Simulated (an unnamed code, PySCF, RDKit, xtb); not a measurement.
# C5H11ClO: ranking a sample of isomers, part 3 of 3

A sample of isomers of C5H11ClO is drawn. Aim: find which of them has the lowest free energy at 298.15 K, then its properties. The sample is small against all isomers, and the most stable one of this formula need not be in it.

xtb, the unnamed code and PySCF; isolated molecules. The steps go on from the part before.

## (14) Electronic excitations (TD-PBE0/def2-SVPD)

An in-house driver calls PySCF's response routines at TD-PBE0/def2-SVPD; it has no typed input.

The log of the run:

```text
coarse grid: 14960 points
cycle   1  E = -731.6216006446  dE =  4.897e-01  |g| = 6.372e-01  |ddm| = 6.078e+00
cycle   2  E = -731.5476067884  dE =  7.399e-02  |g| = 9.050e-01  |ddm| = 1.901e+00
cycle   3  E = -731.7075425373  dE = -1.599e-01  |g| = 9.920e-02  |ddm| = 1.081e+00
cycle   4  E = -731.7094916870  dE = -1.949e-03  |g| = 2.978e-02  |ddm| = 1.802e-01
cycle   5  E = -731.7096908463  dE = -1.992e-04  |g| = 6.592e-03  |ddm| = 5.646e-02
cycle   6  E = -731.7097000726  dE = -9.226e-06  |g| = 2.296e-03  |ddm| = 1.861e-02
final grid: 138088 points
cycle   7  E = -731.8006420564  dE = -5.876e-05  |g| = 9.474e-03  |ddm| = 1.900e-01
cycle   8  E = -731.8006265080  dE =  1.555e-05  |g| = 1.309e-02  |ddm| = 3.492e-02
cycle   9  E = -731.8006617199  dE = -3.521e-05  |g| = 1.201e-03  |ddm| = 1.619e-02
cycle  10  E = -731.8006620218  dE = -3.018e-07  |g| = 2.318e-04  |ddm| = 1.788e-03
cycle  11  E = -731.8006620326  dE = -1.088e-08  |g| = 7.967e-05  |ddm| = 6.060e-04
cycle  12  E = -731.8006620342  dE = -1.603e-09  |g| = 2.244e-05  |ddm| = 2.139e-04
cycle  13  E = -731.8006620344  dE = -1.205e-10  |g| = 5.606e-06  |ddm| = 4.881e-05
converged SCF energy = -731.8006620344

Static polarisability (au): isotropic 82.695, principal 71.576 79.244 97.265

Singlet excitations
state   eV       nm        f      main configurations
  1   7.0331    176.3   0.00867   H-2->L 0.48, H->L 0.40
  2   7.1092    174.4   0.00294   H->L+1 0.64, H-2->L 0.19
  3   7.1907    172.4   0.00176   H-1->L+1 0.77, H-1->L 0.17
  4   7.6557    162.0   0.01635   H->L 0.51, H-2->L 0.26, H->L+1 0.15
  5   7.7872    159.2   0.01448   H-1->L 0.76, H-1->L+1 0.16
  6   7.9222    156.5   0.00444   H-2->L+1 0.82, H->L+1 0.12
  7   8.2402    150.5   0.03509   H->L+2 0.61, H->L+4 0.11, H->L+3 0.10
  8   8.3219    149.0   0.00794   H-2->L+3 0.34, H->L+3 0.24, H->L+4 0.17

Triplet excitations (Tamm-Dancoff, eV): 6.4231 6.4946 6.7571
```

The roots found:

```
excited state  energy (eV)  strength
            1        7.033    0.0087
            2        7.109    0.0029
            3        7.191    0.0018
            4        7.656    0.0163
            5        7.787    0.0145
            6        7.922    0.0044
            7        8.240    0.0351
            8        8.322    0.0079
```

## (15) NMR shieldings (GIAO PBE0/pcSseg-1)

An in-house driver calls PySCF's response routines at GIAO PBE0/pcSseg-1; it has no typed input.

The log of the run:

```text
coarse grid: 14960 points
cycle   1  E = -731.9171584381  dE =  5.566e-01  |g| = 6.724e-01  |ddm| = 3.537e+00
cycle   2  E = -731.8579519803  dE =  5.921e-02  |g| = 9.017e-01  |ddm| = 1.321e+00
cycle   3  E = -732.0080870070  dE = -1.501e-01  |g| = 9.032e-02  |ddm| = 8.264e-01
cycle   4  E = -732.0095981566  dE = -1.511e-03  |g| = 3.147e-02  |ddm| = 9.312e-02
cycle   5  E = -732.0098061562  dE = -2.080e-04  |g| = 5.683e-03  |ddm| = 2.709e-02
cycle   6  E = -732.0098128515  dE = -6.695e-06  |g| = 2.000e-03  |ddm| = 6.906e-03
final grid: 138088 points
cycle   7  E = -732.0617995301  dE = -4.921e-05  |g| = 1.078e-02  |ddm| = 3.364e-02
cycle   8  E = -732.0617809048  dE =  1.863e-05  |g| = 1.454e-02  |ddm| = 1.832e-02
cycle   9  E = -732.0618239812  dE = -4.308e-05  |g| = 1.253e-03  |ddm| = 1.080e-02
cycle  10  E = -732.0618242556  dE = -2.745e-07  |g| = 2.716e-04  |ddm| = 1.195e-03
cycle  11  E = -732.0618242700  dE = -1.434e-08  |g| = 6.572e-05  |ddm| = 2.728e-04
cycle  12  E = -732.0618242708  dE = -8.777e-10  |g| = 2.088e-05  |ddm| = 9.980e-05
converged SCF energy = -732.0618242708

GIAO shielding tensors (ppm)
atom      isotropic    diamagn.    paramagn.     s11        s22        s33       span
  0 C      159.854     246.922     -87.068    146.017    151.961    181.586     35.569
  1 C      121.475     246.264    -124.788     85.172    115.200    164.055     78.883
  2 C      134.352     248.721    -114.370    109.550    128.631    164.874     55.323
  3 C      117.113     246.602    -129.490     94.573    106.754    150.012     55.439
  4 C      157.142     247.010     -89.868    139.192    146.682    185.552     46.360
  5 Cl     747.573    1147.813    -400.239    512.369    659.174   1071.176    558.807
  6 O      270.667     387.464    -116.797    236.724    261.591    313.685     76.961
  7 H       29.568      28.359       1.209     24.015     29.152     35.536     11.521
  8 H       29.637      27.357       2.280     25.190     27.678     36.042     10.852
  9 H       30.176      29.101       1.075     27.459     27.861     35.207      7.747
 10 H       26.949      30.373      -3.424     22.477     27.215     31.154      8.677
 11 H       29.932      32.445      -2.513     25.643     31.412     32.742      7.099
 12 H       29.313      32.317      -3.004     24.491     30.502     32.945      8.454
 13 H       27.561      32.389      -4.829     24.929     27.474     30.279      5.349
 14 H       30.101      30.044       0.057     25.696     28.247     36.361     10.664
 15 H       30.118      28.645       1.473     26.267     27.501     36.586     10.320
 16 H       30.036      29.854       0.182     26.497     28.584     35.027      8.529
 17 H       31.209      30.600       0.608     22.501     27.292     43.833     21.332
```

Isotropic shieldings, averaged over atoms that the bond graph makes equivalent (absolute, not shifts):

```
        atoms  shielding (ppm)
           C1            159.9
           C2            121.5
           C3            134.4
           C4            117.1
           C5            157.1
          Cl6            747.6
           O7            270.7
  H8, H9, H10            29.79
          H11            26.95
     H12, H13            29.62
          H14            27.56
H15, H16, H17            30.09
          H18            31.21
```

## (16) The cation at the same geometry (PBE0/def2-SVPD)

input.yaml

```yaml
crystal:
  periodic: [false, false, false]
  atoms:
    - symbol: C
      position_ang: [0.896406, 0.723137, 2.932128]
    - symbol: C
      position_ang: [-0.192143, 0.878375, 1.890814]
    - symbol: C
      position_ang: [0.230945, 0.540406, 0.466700]
    - symbol: C
      position_ang: [1.409050, 1.375193, -0.025009]
    - symbol: C
      position_ang: [1.683402, 1.147428, -1.504671]
    - symbol: Cl
      position_ang: [-1.599836, -0.202543, 2.329609]
    - symbol: O
      position_ang: [1.085838, 2.734378, 0.239256]
    - symbol: H
      position_ang: [1.689373, 1.464888, 2.744585]
    - symbol: H
      position_ang: [0.497153, 0.897844, 3.941278]
    - symbol: H
      position_ang: [1.335196, -0.287073, 2.902105]
    - symbol: H
      position_ang: [-0.600846, 1.898131, 1.917894]
    - symbol: H
      position_ang: [0.496021, -0.529160, 0.407710]
    - symbol: H
      position_ang: [-0.630022, 0.700910, -0.204294]
    - symbol: H
      position_ang: [2.313601, 1.081265, 0.551824]
    - symbol: H
      position_ang: [1.912261, 0.089927, -1.711033]
    - symbol: H
      position_ang: [2.545956, 1.746562, -1.841536]
    - symbol: H
      position_ang: [0.805504, 1.440425, -2.102045]
    - symbol: H
      position_ang: [1.817924, 3.278743, -0.077924]
basis:
  gaussian:
    orbitals: def2-SVPD
total_charge: 1
magnetization:
  spin_polarized: true
  initial_magnetization: 1
hamiltonian:
  xc: pbe0
```

Command:

```console
$ dft run input.yaml --threads 4 --pin off --max-ram 7830MiB --events-out events.jsonl --progress --plain --runs-dir runs
```

The log of the run, cut to the lines that bear on the results:

```text
Warning: RAYON_NUM_THREADS=4 ignored (pool sized by the plan → 4); use --threads N
[... 2 set-up lines as earlier in the session ...]
[...]
2020 factors; their error is unknown
[...]
mean field -19903.32093600 eV, -731.4335534425 hartree, gradient 4.2e-6 eV, S^2 0.753732; 5 other end points of the search recorded, 0 dependent functions left out
reference -19903.32098046 eV, -731.4335550764 hartree; 33, 32 occupied and 205, 206 virtual orbitals, 2020 factors
Total energy: -19903.32098046 eV, -731.4335550764 hartree
```

Run time: 35 s. Hardware: 4 threads of Arm Neoverse V1, shared host; peak memory 1.6 GiB.

Difference from the parent: 9.99 eV.

## (17) The anion at the same geometry (PBE0/def2-SVPD)

input.yaml

```yaml
crystal:
  periodic: [false, false, false]
  atoms:
    - {symbol: C, position_ang: [0.896406, 0.723137, 2.932128]}
    - {symbol: C, position_ang: [-0.192143, 0.878375, 1.890814]}
    - {symbol: C, position_ang: [0.230945, 0.540406, 0.466700]}
    - {symbol: C, position_ang: [1.409050, 1.375193, -0.025009]}
    - {symbol: C, position_ang: [1.683402, 1.147428, -1.504671]}
    - {symbol: Cl, position_ang: [-1.599836, -0.202543, 2.329609]}
    - {symbol: O, position_ang: [1.085838, 2.734378, 0.239256]}
    - {symbol: H, position_ang: [1.689373, 1.464888, 2.744585]}
    - {symbol: H, position_ang: [0.497153, 0.897844, 3.941278]}
    - {symbol: H, position_ang: [1.335196, -0.287073, 2.902105]}
    - {symbol: H, position_ang: [-0.600846, 1.898131, 1.917894]}
    - {symbol: H, position_ang: [0.496021, -0.529160, 0.407710]}
    - {symbol: H, position_ang: [-0.630022, 0.700910, -0.204294]}
    - {symbol: H, position_ang: [2.313601, 1.081265, 0.551824]}
    - {symbol: H, position_ang: [1.912261, 0.089927, -1.711033]}
    - {symbol: H, position_ang: [2.545956, 1.746562, -1.841536]}
    - {symbol: H, position_ang: [0.805504, 1.440425, -2.102045]}
    - {symbol: H, position_ang: [1.817924, 3.278743, -0.077924]}
basis:
  gaussian: {orbitals: def2-SVPD}
total_charge: -1
magnetization: {spin_polarized: true, initial_magnetization: 1}
hamiltonian: {xc: {name: PBE0}}
scf: {lower_state_search: "off"}
```

Command:

```console
$ dft run input.yaml --threads 4 --pin off --max-ram 7830MiB --events-out events.jsonl --progress --plain --runs-dir runs
```

The log of the run, cut to the lines that bear on the results:

```text
Warning: RAYON_NUM_THREADS=4 ignored (pool sized by the plan → 4); use --threads N
[... 2 set-up lines as earlier in the session ...]
[...]
2020 factors; their error is unknown
[...]
mean field -19911.93872546 eV, -731.7502513637 hartree, gradient 5.6e-6 eV, S^2 0.750396; 0 other end points of the search recorded, 0 dependent functions left out
reference -19911.93876948 eV, -731.7502529817 hartree; 34, 33 occupied and 204, 205 virtual orbitals, 2020 factors
Total energy: -19911.93876948 eV, -731.7502529817 hartree
Checks for a lower state left out: stability, starts, cluster_reference, orbital_swaps, neighbouring_geometries, increment
```

Wall time 9 s (4 threads of Arm Neoverse V1, shared host); peak memory 0.98 GiB.

Parent less the species with the added electron: -1.37 eV. The extra electron isn't bound at this geometry, so the number measures the basis, not the molecule.

## (18) The triplet at the same geometry (PBE0/def2-SVPD)

input.yaml, as its differences from that of step 17:

```diff
@@ -23,5 +23,3 @@
   gaussian: {orbitals: def2-SVPD}
-total_charge: -1
-magnetization: {spin_polarized: true, initial_magnetization: 1}
-hamiltonian: {xc: {name: PBE0}}
-scf: {lower_state_search: "off"}
+magnetization: {spin_polarized: true, initial_magnetization: 2}
+hamiltonian: {xc: pbe0}
```

Command:

```console
$ dft run input.yaml --threads 4 --pin off --max-ram 7830MiB --events-out events.jsonl --progress --plain --runs-dir runs
```

The log of the run, cut to the lines that bear on the results:

```text
Warning: RAYON_NUM_THREADS=4 ignored (pool sized by the plan → 4); use --threads N
[... 2 set-up lines as earlier in the session ...]
[...]
2020 factors; their error is unknown
[...]
mean field -19906.77052686 eV, -731.5603235686 hartree, gradient 6.0e-6 eV, S^2 2.005113; 6 other end points of the search recorded, 0 dependent functions left out
reference -19906.77057200 eV, -731.5603252272 hartree; 34, 32 occupied and 204, 206 virtual orbitals, 2020 factors
Total energy: -19906.77057200 eV, -731.5603252272 hartree
```

Run time: 36 s. Hardware: 4 threads of Arm Neoverse V1, shared host; peak memory 1.6 GiB.

It lies 6.54 eV above the singlet.

## (19) Summary of results

What follows sums up all 3 parts.

```
                                           quantity                                                                     value
                             lowest structure found                                            C[C@H](Cl)C[C@@H](C)O, singlet
                                      next finalist                           CC(C)(CO)CCl, singlet, 2.7 kcal/mol higher in G
          share at equilibrium, among the finalists                                                                    99.0 %
                                             funnel  51 starts, 51 minima at GFN2-xTB, 18 screening runs, 6 relaxed, 5 ranked
                     dipole moment (PBE0/def2-SVPD)                                                                    3.73 D
                       HOMO energy (PBE0/def2-SVPD)                                                                  -8.12 eV
                       LUMO energy (PBE0/def2-SVPD)                                                                   0.24 eV
                     HOMO–LUMO gap (PBE0/def2-SVPD)                                                                   8.36 eV
              lowest excitation (TD-PBE0/def2-SVPD)                                                       7.03 eV (f = 0.009)
       strongest of the states computed, same level                                                       8.24 eV (f = 0.035)
lowest triplet excitation, same level, Tamm-Dancoff                                                                   6.42 eV
                         vertical ionisation energy                                                                   9.99 eV
                         vertical electron affinity                        -1.37 eV (unbound: the value depends on the basis)
                      vertical triplet less singlet                                                                  +6.54 eV
```

What this shows: The lowest structure found is `C[C@H](Cl)C[C@@H](C)O`. The margin, 2.7 kcal/mol, is modest. GFN2-xTB, r2SCAN-D4/def2-SVP, r2SCAN-D4/def2-SVP, relaxed, HF/def2-SVP and MP2/def2-SVP already put its bonding pattern lowest among the structures in one piece; HF/STO-3G favours the singlet CCOC[C@H](C)Cl (c955b, not a finalist). 35 minima inside the window were never screened. The search is not exhaustive (a finite list of starts, one conformer a finalist), so a lower isomer can't be ruled out. Only 13 drawn patterns were tried, so whole families of isomers are missing, and the result ranks this sample alone.
